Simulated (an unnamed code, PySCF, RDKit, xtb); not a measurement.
# CH2NaOZn: a search for the lowest isomer

Task: start from the formula CH2NaOZn (odd number of electrons), draw up candidate structures, narrow them down in stages, and characterise the one that lies lowest at 298.15 K.

The funnel: GFN2-xTB relaxations, single points with a density functional, relaxations at B3LYP-D3(BJ)/def2-SVP, harmonic vibrations, and a last energy at a higher level. All values are calculated.

6 further runs of the same task are left out: 1 that didn't finish, 5 set aside as unsound or not needed.

### 1 Candidates

All bonding patterns within simple valence rules are listed by program: one Lewis structure each, at most two rings and one unusual centre or charged pair. O–O, O–halogen and N–halogen bonds and N–N–N chains are not drawn. That gives 40 candidates.

c004 [OH][Zn][CH][Na]; c034 [Na][Zn-]1[CH][OH+]1; c082 [CH2][O][Zn][Na]; c085 O[C]([Na])[ZnH]; c125 [O][Na-][CH+][ZnH]; c141 [O][CH+][Na-][ZnH]; c164 O[CH][Zn][Na]; c165 [Na][CH2][O][Zn]; c187 [CH]1[Na-][OH+][Zn]1; c219 [CH]=[O+][ZnH-][Na]; c226 [CH2+][Na-][O][Zn]; c257 [CH]=[O+][Na-][ZnH]; c305 [OH][Na-][CH+][Zn]; c312 O[C@H]([Na])[Zn]; c360 [Na]/[C]=[O+]/[ZnH2-]; c372 O[CH+][Na-][Zn]; c382 C=[O+][Na-][Zn]; c392 [O][C@H]([Na])[ZnH]; c414 [O][Zn][CH2][Na]; c471 [ZnH][O+]1[CH][Na-]1; c475 [CH2+][Zn-]([O])[Na]; c495 [Zn][C@@H]1[OH+][Na-]1; c519 [CH2+][Na-][Zn][O]; c550 [Na][CH][O][ZnH]; c582 [CH]1[OH+][Na-][Zn]1; c596 [NaH-]/[O+]=[CH]\[Zn]; c613 [ZnH][C]1[OH+][Na-]1; c630 [CH2][Zn][O][Na]; c685 [Na]/[C]=[O+]\[ZnH2-]; c687 [O][CH2][Zn][Na]; c702 [NaH-]/[O+]=[CH]/[Zn]; c726 [Zn][O+]1[CH2][Na-]1; c783 [CH2][O+]1[Na-][Zn]1; c791 [Na][O][CH][ZnH]; c830 [Na][O][CH2][Zn]; c870 [NaH-][O+]1[CH][Zn]1; c900 [NaH-]/[O+]=[C]/[ZnH]; c919 [Na][O+]1[CH][ZnH-]1; c924 [NaH-]/[O+]=[C]\[ZnH]; c999 [Na][C]1[OH+][ZnH-]1.

Candidates are built by distance geometry, with a force field where one applies, in up to four conformers (letters a to d). 10 starts with atoms placed at random are added, to find patterns that the rules miss.

### 2 Cheap relaxation of all starts

All 92 starts are relaxed the same way. One of them, c702b (enumerated, embedded by distance geometry and UFF), in full:

Input file start.xyz:

```xyz
6
c702b
C      3.768840    -0.127614     0.948488
Na     1.300175     0.185691    -0.282026
O      2.628544    -0.395513     1.088270
Zn     5.040534    -0.811450     2.409139
H      0.007349     0.898023    -1.570268
H      3.891928     0.544273     0.141171
```

The run is started by

```console
xtb start.xyz --gfn 2 --opt --uhf 1
```

Log, cut to the lines that bear on the results:

```text
* xtb version 6.7.1
[...]
          :  # basis functions                  18          :
[...]
          :  # electrons                        15          :
[...]
          :  Hamiltonian                  GFN2-xTB          :
[...]
          :  net charge                          0          :
          :  unpaired electrons                  1          :
[...]
   *** convergence criteria satisfied after 38 iterations ***
[...]
   *** GEOMETRY OPTIMIZATION CONVERGED AFTER 25 ITERATIONS ***
[...]
   *** convergence criteria satisfied after 3 iterations ***
[...]
         ::                     SUMMARY                     ::
         :::::::::::::::::::::::::::::::::::::::::::::::::::::
         :: total energy              -7.922104187972 Eh    ::
         :: gradient norm              0.000270297459 Eh/a0 ::
         :: HOMO-LUMO gap              1.648483901861 eV    ::
         ::.................................................::
         :: SCC energy                -7.974427462800 Eh    ::
         :: -> isotropic ES            0.060747799730 Eh    ::
         :: -> anisotropic ES          0.005357215937 Eh    ::
         :: -> anisotropic XC          0.001407325526 Eh    ::
         :: -> dispersion             -0.003388109696 Eh    ::
         :: repulsion energy           0.052323274829 Eh    ::
         :: add. restraining           0.000000000000 Eh    ::
         :: total charge               0.000000000000 e     ::
         :::::::::::::::::::::::::::::::::::::::::::::::::::::
[...]
         8        1.0957           -0.3316625              -9.0250 (HOMO)
         9                         -0.2710819              -7.3765 (LUMO)
[...]
     #   Z          covCN         q      C6AA      α(0)
     1   6          2.655     0.057    26.698     8.454
     2  11          1.545     0.547    70.134    27.102
     3   8          1.513    -0.376    20.496     6.106
     4  30          0.797     0.190   298.201    40.913
     5   1          0.805    -0.451    79.648    14.018
     6   1          0.921     0.033     2.549     2.497
[...]
     #   Z sym  total        # sym  WBO       # sym  WBO       # sym  WBO
 ---------------------------------------------------------------------------
     1   6      3.422 --     3      1.797     6      0.910     4      0.729
     2  11      0.674 --     5      0.632
     3   8      2.154 --     1      1.797     4      0.227
     4  30      0.977 --     1      0.729     3      0.227
     5   1      0.648 --     2      0.632
     6   1      0.985 --     1      0.910
 ---------------------------------------------------------------------------
[...]
molecular dipole:
                 x           y           z       tot (Debye)
 q only:        1.658      -0.663       1.285
   full:        2.601      -0.736       1.995       8.540
molecular quadrupole (traceless):
[...]
          | TOTAL ENERGY               -7.922104187972 Eh   |
          | GRADIENT NORM               0.000270297459 Eh/α |
          | HOMO-LUMO GAP               1.648483901861 eV   |
           -------------------------------------------------
[...]
```

### 3 What the search left

89 of the 92 relaxations converged; 56 ended on a minimum already found. 33 distinct structures remain, the lowest 22 here:

```csv
label,start,SMILES after,spin,energy (kcal/mol),note
c219a,drawn and random,[CH2]1[O][Na][Zn]1 ‡,doublet,0.0,bonds changed
c783a,drawn,[CH2][O]([Na])[Zn] ‡,doublet,1.8,
c783b,drawn,[Zn][Na]1[CH2][O]1 ‡,doublet,4.1,bonds changed
c082a,drawn,[CH2]1[O][Zn][Na]1 ‡,doublet,7.3,bonds changed
c687a,drawn,[CH2]1[O][Zn][Na]1 ‡,doublet,7.3,bonds changed
c830b,drawn,[Zn][CH2]1[O][Na]1 ‡,doublet,18.3,
c392b,drawn and random,[CH]1[O][NaH][Zn]1 ‡,doublet,19.8,bonds changed
c685b,drawn,[H]1[Na][O][C][ZnH]1 ‡,doublet,23.5,H-bridged
c360a,drawn,[H]1[Na][C][O][ZnH]1 ‡,doublet,26.0,bonds changed
c702b,drawn,[NaH][O][CH][Zn] ‡,doublet,31.1,
c540,random,[Zn][NaH]1[CH][O]1 ‡,doublet,32.6,
c550c,drawn,[Zn][NaH]1[CH][O]1 ‡,doublet,32.6,bonds changed
c737,random,[Zn][NaH]1[CH][O]1 ‡,doublet,33.2,
c257b,drawn,[CH][O][Na][ZnH] ‡,doublet,35.9,bonds changed
c257a,drawn,[CH][O][Na][ZnH] ‡,doublet,35.9,bonds changed
c900a,drawn,[H]1[NaH][O][C][Zn]1 ‡,doublet,36.3,bonds changed
c312b,drawn,[CH][O][NaH][Zn] ‡,doublet,36.5,bonds changed
c550b,drawn,[Na][CH][O][ZnH] ‡,doublet,39.8,
c085b,drawn,[OH]1[CH]2[Zn][Na]12 ‡,doublet,46.0,bonds changed
c495a,drawn,[CH]1[OH][Na][Zn]1 ‡,doublet,50.0,bonds changed
c613a,drawn,[CH]1[OH][Na][Zn]1 ‡,doublet,50.0,bonds changed
c141a,drawn,[H][H].[O]1[C]2[Zn][Na]12 ‡,doublet,50.4,fell apart
```

‡ marks the bonded skeleton alone, with all bonds drawn single: no Lewis structure was assigned that passes a check against the bond lengths.

GFN2-xTB has no spin polarisation, so it can't rank spin states and is rough for open shells.

### 4 Screening with a density functional

A choice of the minima (the low ones first, few conformers of a pattern, up to a cap) and the lowest that fell apart get a single point at r2SCAN-D4/def2-SVP on the tight-binding geometry, and one at HF/STO-3G for comparison. Within 40 kcal/mol but not screened, among others: c312b, c550b. The first, c219a:

Input file input.yaml:

```yaml
crystal:
  periodic: [false, false, false]
  atoms:
    - symbol: C
      position_ang: [1.560548, 0.203966, 0.191483]
    - symbol: Na
      position_ang: [4.096341, -0.806480, 1.454861]
    - symbol: O
      position_ang: [2.740306, -0.392823, 0.152411]
    - symbol: Zn
      position_ang: [1.983655, 0.433813, 2.399211]
    - symbol: H
      position_ang: [0.681531, -0.429261, 0.040227]
    - symbol: H
      position_ang: [1.488545, 1.186798, -0.283756]
basis:
  gaussian: {orbitals: def2-SVP}
magnetization: {spin_polarized: true, initial_magnetization: 1}
hamiltonian: {xc: {name: r2SCAN}, dispersion: d4}
scf: {lower_state_search: off}
```

The run is started by

```console
dft run input.yaml --threads 2 --pin off --max-ram 4350MiB --events-out events.jsonl --progress --plain --runs-dir runs
```

Log, cut to the lines that bear on the results:

```text
Warning: RAYON_NUM_THREADS=2 ignored (pool sized by the plan → 2); use --threads N
Functional definition: r2SCAN
  name "r2SCAN"
[...]
950 factors; their error is unknown
[...]
mean field -55937.75042362 eV, -2055.6744120989 hartree, gradient 6.5e-6 eV, S^2 0.771696; 0 other end points of the search recorded, 0 dependent functions left out
reference -55937.75045458 eV, -2055.6744132368 hartree; 29, 28 occupied and 55, 56 virtual orbitals, 950 factors
Total energy: -55937.77355534 eV, -2055.6752621739 hartree
Checks for a lower state left out: stability, starts, cluster_reference, orbital_swaps, neighbouring_geometries, increment
```

Wall time 3.3 s (2 threads of Arm Neoverse V2, shared host).

Relative energies in kcal/mol, each column from its lowest structure that stays in one piece:

```csv
label,SMILES,spin,GFN2-xTB,HF/STO-3G,r2SCAN-D4/def2-SVP
c219a,[CH2]1[O][Na][Zn]1 ‡,doublet,0.0,0.0,0.0
c783a,[CH2][O]([Na])[Zn] ‡,doublet,1.8,16.9,1.2
c687a,[CH2]1[O][Zn][Na]1 ‡,doublet,7.3,31.0,5.8
c082a,[CH2]1[O][Zn][Na]1 ‡,doublet,7.3,31.7,5.8
c783b,[Zn][Na]1[CH2][O]1 ‡,doublet,4.1,18.8,8.1
c830b,[Zn][CH2]1[O][Na]1 ‡,doublet,18.3,32.4,13.8
c685b,[H]1[Na][O][C][ZnH]1 ‡,doublet,23.5,60.2,18.2
c360a,[H]1[Na][C][O][ZnH]1 ‡,doublet,26.0,98.1,21.3
c392b,[CH]1[O][NaH][Zn]1 ‡,doublet,19.8,53.0,37.6
c141a,[H][H].[O]1[C]2[Zn][Na]12 ‡,doublet,50.4,61.2,39.9
c257a,[CH][O][Na][ZnH] ‡,doublet,35.9,60.0,43.3
c257b,[CH][O][Na][ZnH] ‡,doublet,35.9,60.0,43.5
c702b,[NaH][O][CH][Zn] ‡,doublet,31.1,109.5,59.1
c900a,[H]1[NaH][O][C][Zn]1 ‡,doublet,36.3,122.3,65.0
c540,[Zn][NaH]1[CH][O]1 ‡,doublet,32.6,117.4,72.4
c550c,[Zn][NaH]1[CH][O]1 ‡,doublet,32.6,119.0,72.8
c737,[Zn][NaH]1[CH][O]1 ‡,doublet,33.2,140.3,73.9
```

‡ marks the bonded skeleton alone, with all bonds drawn single: no Lewis structure was assigned that passes a check against the bond lengths.

Measured from c219a, GFN2-xTB misplaces c737 by 41 kcal/mol against r2SCAN-D4/def2-SVP, so minima dropped on its energies alone could hide the lowest isomer.

### 5 Patterns that tight binding lost

Some ordinary bonding patterns rearranged or fell apart under GFN2-xTB. Their starts are relaxed at r2SCAN-D4/def2-SVP instead (label ending in r). The first, c082ar:

Input file input.yaml:

```yaml
basis:
  gaussian: {orbitals: def2-SVP}
crystal:
  periodic: [false, false, false]
  atoms:
    - {symbol: C, position_ang: [2.179241, 0.536807, 1.149942]}
    - {symbol: Na, position_ang: [4.025538, -0.101569, -1.690956]}
    - {symbol: O, position_ang: [1.840693, -0.752636, 1.658396]}
    - {symbol: Zn, position_ang: [3.082275, -0.812332, -0.201367]}
    - {symbol: H, position_ang: [3.327451, 0.591010, 1.081291]}
    - {symbol: H, position_ang: [1.809205, 0.644287, 0.082958]}
magnetization: {spin_polarized: true, initial_magnetization: 1}
hamiltonian: {xc: {name: r2SCAN}, dispersion: d4}
relax: {f_tol: 0.01}
```

The run is started by

```console
dft run input.yaml --threads 2 --pin off --max-ram 4350MiB --events-out events.jsonl --progress --plain --runs-dir runs
```

Log, cut to the lines that bear on the results:

```text
Warning: RAYON_NUM_THREADS=2 ignored (pool sized by the plan → 2); use --threads N
[...]
[... 2 set-up lines as earlier in the session ...]
[...]
950 factors; their error is unknown
[...]
mean field -55933.59689504 eV, -2055.5217727389 hartree, gradient 3.8e-5 eV, S^2 0.766250; 2 other end points of the search recorded, 0 dependent functions left out
[...]
reference -55933.59692464 eV, -2055.5217738270 hartree; 29, 28 occupied and 55, 56 virtual orbitals, 950 factors
relax step   1: F+E_penalty+E_count = -55933.62078867 eV  Δ(F+E_penalty+E_count) = +0.000e0 eV  max|allowed force component| = 6.012e0 eV/Å  Δτ_max = 0.0000 Å  (46 SCF iters, accepted)
[...]
relax step   6: F+E_penalty+E_count = -55937.45875228 eV  Δ(F+E_penalty+E_count) = -4.545e-2 eV  max|allowed force component| = 3.525e-1 eV/Å  Δτ_max = 0.1039 Å  (40 SCF iters, accepted)
[...]
950 factors; their error is unknown
[...]
mean field -55937.57452104 eV, -2055.6679477984 hartree, gradient 1.7e-5 eV, S^2 0.769945; 4 other end points of the search recorded, 0 dependent functions left out
[...]
reference -55937.57454988 eV, -2055.6679488582 hartree; 29, 28 occupied and 55, 56 virtual orbitals, 950 factors
Total energy: -55937.59538121 eV, -2055.6687143955 hartree
Atom 0 at     1.983525     0.622020     1.475007 Å, force     0.000072     0.003378     0.000021 eV/Å
Atom 1 at     4.858948    -1.495528    -2.984756 Å, force    -0.000617    -0.000148     0.000906 eV/Å
Atom 2 at     2.389370    -0.430269     0.836781 Å, force    -0.000364     0.001568     0.000506 eV/Å
Atom 3 at     3.406092    -0.767939    -0.733665 Å, force    -0.000486     0.001263     0.000893 eV/Å
Atom 4 at     2.606291     1.078159     2.264727 Å, force    -0.000530    -0.003031    -0.001998 eV/Å
Atom 5 at     1.020177     1.099124     1.222170 Å, force     0.001925    -0.003031    -0.000328 eV/Å
Dipole moment:     0.513760    -0.090941    -0.792383 e Å
```

Run time: 2.4 min. Hardware: 2 threads of Arm Neoverse V2, shared host.

Energies at r2SCAN-D4/def2-SVP after that relaxation, from the lowest structure of the screen (which was not relaxed at this level):

```csv
label,SMILES,spin,energy (kcal/mol)
c082ar,[CH2][O][Zn][Na],doublet,4.1
```

### 6 Third filter: density-functional geometries

6 candidates are relaxed at B3LYP-D3(BJ)/def2-SVP (chosen among the lowest in one piece). The first, c219a:

Input file input.yaml:

```yaml
crystal:
  periodic: [false, false, false]
  atoms:
    - {symbol: C, position_ang: [1.560548, 0.203966, 0.191483]}
    - {symbol: Na, position_ang: [4.096341, -0.806480, 1.454861]}
    - {symbol: O, position_ang: [2.740306, -0.392823, 0.152411]}
    - {symbol: Zn, position_ang: [1.983655, 0.433813, 2.399211]}
    - {symbol: H, position_ang: [0.681531, -0.429261, 0.040227]}
    - {symbol: H, position_ang: [1.488545, 1.186798, -0.283756]}
basis:
  gaussian: {orbitals: def2-SVP}
magnetization: {spin_polarized: true, initial_magnetization: 1}
hamiltonian: {xc: {name: B3LYP}, dispersion: d3bj}
relax: {f_tol: 0.003}
```

The run is started by

```console
dft run input.yaml --threads 2 --pin off --max-ram 4350MiB --events-out events.jsonl --progress --plain --runs-dir runs
```

Log, cut to the lines that bear on the results:

```text
Warning: RAYON_NUM_THREADS=2 ignored (pool sized by the plan → 2); use --threads N
[...]
Functional definition: B3LYP
  name "B3LYP"
[...]
865 factors; integrals over basis functions are off by at most 3.6e-4 eV
[...]
mean field -55942.41103632 eV, -2055.8456864566 hartree, gradient 1.8e-5 eV, S^2 0.762004; 0 other end points of the search recorded, 0 dependent functions left out
[...]
reference -55942.41127286 eV, -2055.8456951492 hartree; 29, 28 occupied and 55, 56 virtual orbitals, 865 factors
relax step   1: F+E_penalty+E_count = -55942.62697453 eV  Δ(F+E_penalty+E_count) = +0.000e0 eV  max|allowed force component| = 1.471e0 eV/Å  Δτ_max = 0.0000 Å  (35 SCF iters, accepted)
[...]
relax step   4: F+E_penalty+E_count = -55942.93537205 eV  Δ(F+E_penalty+E_count) = -2.227e-2 eV  max|allowed force component| = 2.180e-1 eV/Å  Δτ_max = 0.0592 Å  (37 SCF iters, accepted)
[...]
865 factors; integrals over basis functions are off by at most 3.6e-4 eV
[...]
mean field -55942.71240342 eV, -2055.8567614931 hartree, gradient 4.5e-5 eV, S^2 0.755364; 2 other end points of the search recorded, 0 dependent functions left out
[...]
reference -55942.71264828 eV, -2055.8567704917 hartree; 29, 28 occupied and 55, 56 virtual orbitals, 865 factors
Total energy: -55942.97407111 eV, -2055.8663776034 hartree
Atom 0 at     1.608390     0.141456    -0.001968 Å, force    -0.001726     0.000883     0.000226 eV/Å
Atom 1 at     4.250128    -0.892404     1.413545 Å, force     0.001208    -0.000383     0.001113 eV/Å
Atom 2 at     2.737447    -0.425461    -0.022145 Å, force     0.001233    -0.000559     0.000071 eV/Å
Atom 3 at     1.787998     0.597259     2.724542 Å, force     0.000700    -0.000370    -0.000104 eV/Å
Atom 4 at     0.669894    -0.442023     0.086158 Å, force    -0.001325    -0.000969    -0.000412 eV/Å
Atom 5 at     1.497068     1.217186    -0.245695 Å, force    -0.000090     0.001397    -0.000895 eV/Å
Dipole moment:     0.330007    -0.161632     0.014397 e Å
```

It took 46 s on 2 threads of Arm Neoverse V2, shared host.

Energy change by step (eV): 0.0000, -0.1751, -0.2861, -0.3084, -0.3285, -0.3162, -0.3438, -0.3459, -0.3467, -0.3468, -0.3468, -0.3469.

After the run. Bond lengths: C1–O3 1.264 Å, Na2–O3 2.137 Å, Na2–Zn4 3.162 Å, C1–H5 1.109 Å, C1–H6 1.109 Å. Angles: C1–O3–Na2 136.0°, O3–Na2–Zn4 67.9°, O3–C1–H5 121.4°, O3–C1–H6 121.4°, H5–C1–H6 116.3°.

### 7 After refinement

```csv
label,spin,r2SCAN-D4/def2-SVP (kcal/mol),"B3LYP-D3(BJ)/def2-SVP, relaxed (kcal/mol)",time,note
c219a,doublet,0.0,0.0,46 s,rearranged to [CH2][O][Na][Zn] ‡
c783b,doublet,8.1,5.5,35 s,same minimum as c687a
c687a,doublet,5.8,5.5,69 s,rearranged to [Zn][Na]1[CH2][O]1 ‡
c082a,doublet,5.8,5.5,67 s,same minimum as c687a
c783a,doublet,1.2,5.5,33 s,rearranged to [CH2][O][Na][Zn] ‡
c082ar,doublet,4.1,12.9,29 s,
```

‡ marks the bonded skeleton alone, with all bonds drawn single: no Lewis structure was assigned that passes a check against the bond lengths.

c219a: Bond lengths: C1–O3 1.264 Å, Na2–O3 2.137 Å, Na2–Zn4 3.162 Å, C1–H5 1.109 Å, C1–H6 1.109 Å. Angles: C1–O3–Na2 136.0°, O3–Na2–Zn4 67.9°, O3–C1–H5 121.4°, O3–C1–H6 121.4°, H5–C1–H6 116.3°.

c783b: Bond lengths: C1–Na2 2.517 Å, C1–O3 1.324 Å, Na2–O3 2.168 Å, Na2–Zn4 2.912 Å, C1–H5 1.106 Å, C1–H6 1.105 Å. Angles: C1–Na2–O3 31.7°, C1–Na2–Zn4 69.7°, O3–Na2–Zn4 48.6°, Na2–C1–O3 59.5°, C1–O3–Na2 88.8°, Na2–C1–H5 119.7°, Na2–C1–H6 111.4°, O3–C1–H5 119.6°, O3–C1–H6 118.8°, H5–C1–H6 115.7°.

c687a: Bond lengths: C1–Na2 2.516 Å, C1–O3 1.324 Å, Na2–O3 2.168 Å, Na2–Zn4 2.912 Å, C1–H5 1.106 Å, C1–H6 1.105 Å. Angles: C1–Na2–O3 31.7°, C1–Na2–Zn4 69.7°, O3–Na2–Zn4 48.6°, Na2–C1–O3 59.5°, C1–O3–Na2 88.8°, Na2–C1–H5 119.7°, Na2–C1–H6 111.4°, O3–C1–H5 119.6°, O3–C1–H6 118.8°, H5–C1–H6 115.7°.

c082a: Bond lengths: C1–Na2 2.516 Å, C1–O3 1.324 Å, Na2–O3 2.167 Å, Na2–Zn4 2.912 Å, C1–H5 1.106 Å, C1–H6 1.105 Å. Angles: C1–Na2–O3 31.7°, C1–Na2–Zn4 69.7°, O3–Na2–Zn4 48.6°, Na2–C1–O3 59.4°, C1–O3–Na2 88.8°, Na2–C1–H5 119.8°, Na2–C1–H6 111.3°, O3–C1–H5 119.6°, O3–C1–H6 118.8°, H5–C1–H6 115.7°.

### 8 Vibrations and thermal terms

The lowest few in one piece go on as finalists (c082ar drops out). Harmonic vibrations at B3LYP-D3(BJ)/def2-SVP test each finalist and give the zero-point energy and the thermal terms. The first, c219a:

Input file input.yaml:

```yaml
crystal:
  periodic: [false, false, false]
  atoms:
    - {symbol: C, position_ang: [1.608390, 0.141456, -0.001968]}
    - {symbol: Na, position_ang: [4.250128, -0.892404, 1.413545]}
    - {symbol: O, position_ang: [2.737447, -0.425461, -0.022145]}
    - {symbol: Zn, position_ang: [1.787998, 0.597259, 2.724542]}
    - {symbol: H, position_ang: [0.669894, -0.442023, 0.086158]}
    - {symbol: H, position_ang: [1.497068, 1.217186, -0.245695]}
basis:
  gaussian: {orbitals: def2-SVP}
scf: {lower_state_search: "off"}
magnetization: {spin_polarized: true, initial_magnetization: 1}
hamiltonian: {xc: {name: B3LYP}, dispersion: d3bj}
phonons: {}
```

The run is started by

```console
dft run input.yaml --threads 2 --pin off --max-ram 4350MiB --events-out events.jsonl --progress --plain --runs-dir runs
```

Log, cut to the lines that bear on the results:

```text
Warning: RAYON_NUM_THREADS=2 ignored (pool sized by the plan → 2); use --threads N
[... 2 set-up lines as earlier in the session ...]
[...]
866 factors; integrals over basis functions are off by at most 3.6e-4 eV
[...]
mean field -55942.71240611 eV, -2055.8567615921 hartree, gradient 6.6e-6 eV, S^2 0.755364; 0 other end points of the search recorded, 0 dependent functions left out
[...]
reference -55942.71265130 eV, -2055.8567706026 hartree; 29, 28 occupied and 55, 56 virtual orbitals, 866 factors
[...]
866 factors; integrals over basis functions are off by at most 3.6e-4 eV
mean field -55942.71220530 eV, -2055.8567542126 hartree, gradient 2.9e-6 eV, S^2 0.755327; 0 other end points of the search recorded, 0 dependent functions left out
[...]
reference -55942.71245045 eV, -2055.8567632217 hartree; 29, 28 occupied and 55, 56 virtual orbitals, 866 factors
[...]
reference -55942.71267367 eV, -2055.8567714247 hartree; 29, 28 occupied and 55, 56 virtual orbitals, 866 factors
Total energy: -55942.97407418 eV, -2055.8663777163 hartree
Atom 0 at     1.608390     0.141456    -0.001968 Å, force    -0.001703     0.000831     0.000083 eV/Å
Atom 1 at     4.250128    -0.892404     1.413545 Å, force     0.001184    -0.000369     0.001119 eV/Å
Atom 2 at     2.737447    -0.425461    -0.022145 Å, force     0.001178    -0.000521     0.000114 eV/Å
Atom 3 at     1.787998     0.597259     2.724542 Å, force     0.000721    -0.000376    -0.000080 eV/Å
Atom 4 at     0.669894    -0.442023     0.086158 Å, force    -0.001307    -0.000968    -0.000376 eV/Å
Atom 5 at     1.497068     1.217186    -0.245695 Å, force    -0.000073     0.001402    -0.000860 eV/Å
Dipole moment:     0.330004    -0.161630     0.014398 e Å
Vibrations: 73.12 94.17 119.59 196.84 312.23 331.33 742.06 1205.45 1364.43 1562.80 2968.27 3051.72 cm⁻¹, zero-point energy 0.745270 eV
Checks for a lower state left out: stability, starts, cluster_reference, orbital_swaps, neighbouring_geometries, increment
```

Wall time 64 s (2 threads of Arm Neoverse V2, shared host).

### 9 Zero-point energy and free-energy terms

At 298.15 K and 1 atm, ideal gas, rigid rotor and harmonic oscillator:

```csv
label,SMILES,spin,point group,lowest mode (cm⁻¹),zero-point (kcal/mol),G − E (kcal/mol)
c219a,[CH2][O][Na][Zn] ‡,doublet,Cs,73,17.2,-3.4
c687a,[Zn][Na]1[CH2][O]1 ‡,doublet,C1,108,17.2,-3.2
c783a,[CH2][O][Na][Zn] ‡,doublet,Cs,64,16.2,-4.7
```

Chiral structures get −RT ln 2 for their mirror image.

‡ marks the bonded skeleton alone, with all bonds drawn single: no Lewis structure was assigned that passes a check against the bond lengths.

(Part 1 of 2 ends here.)
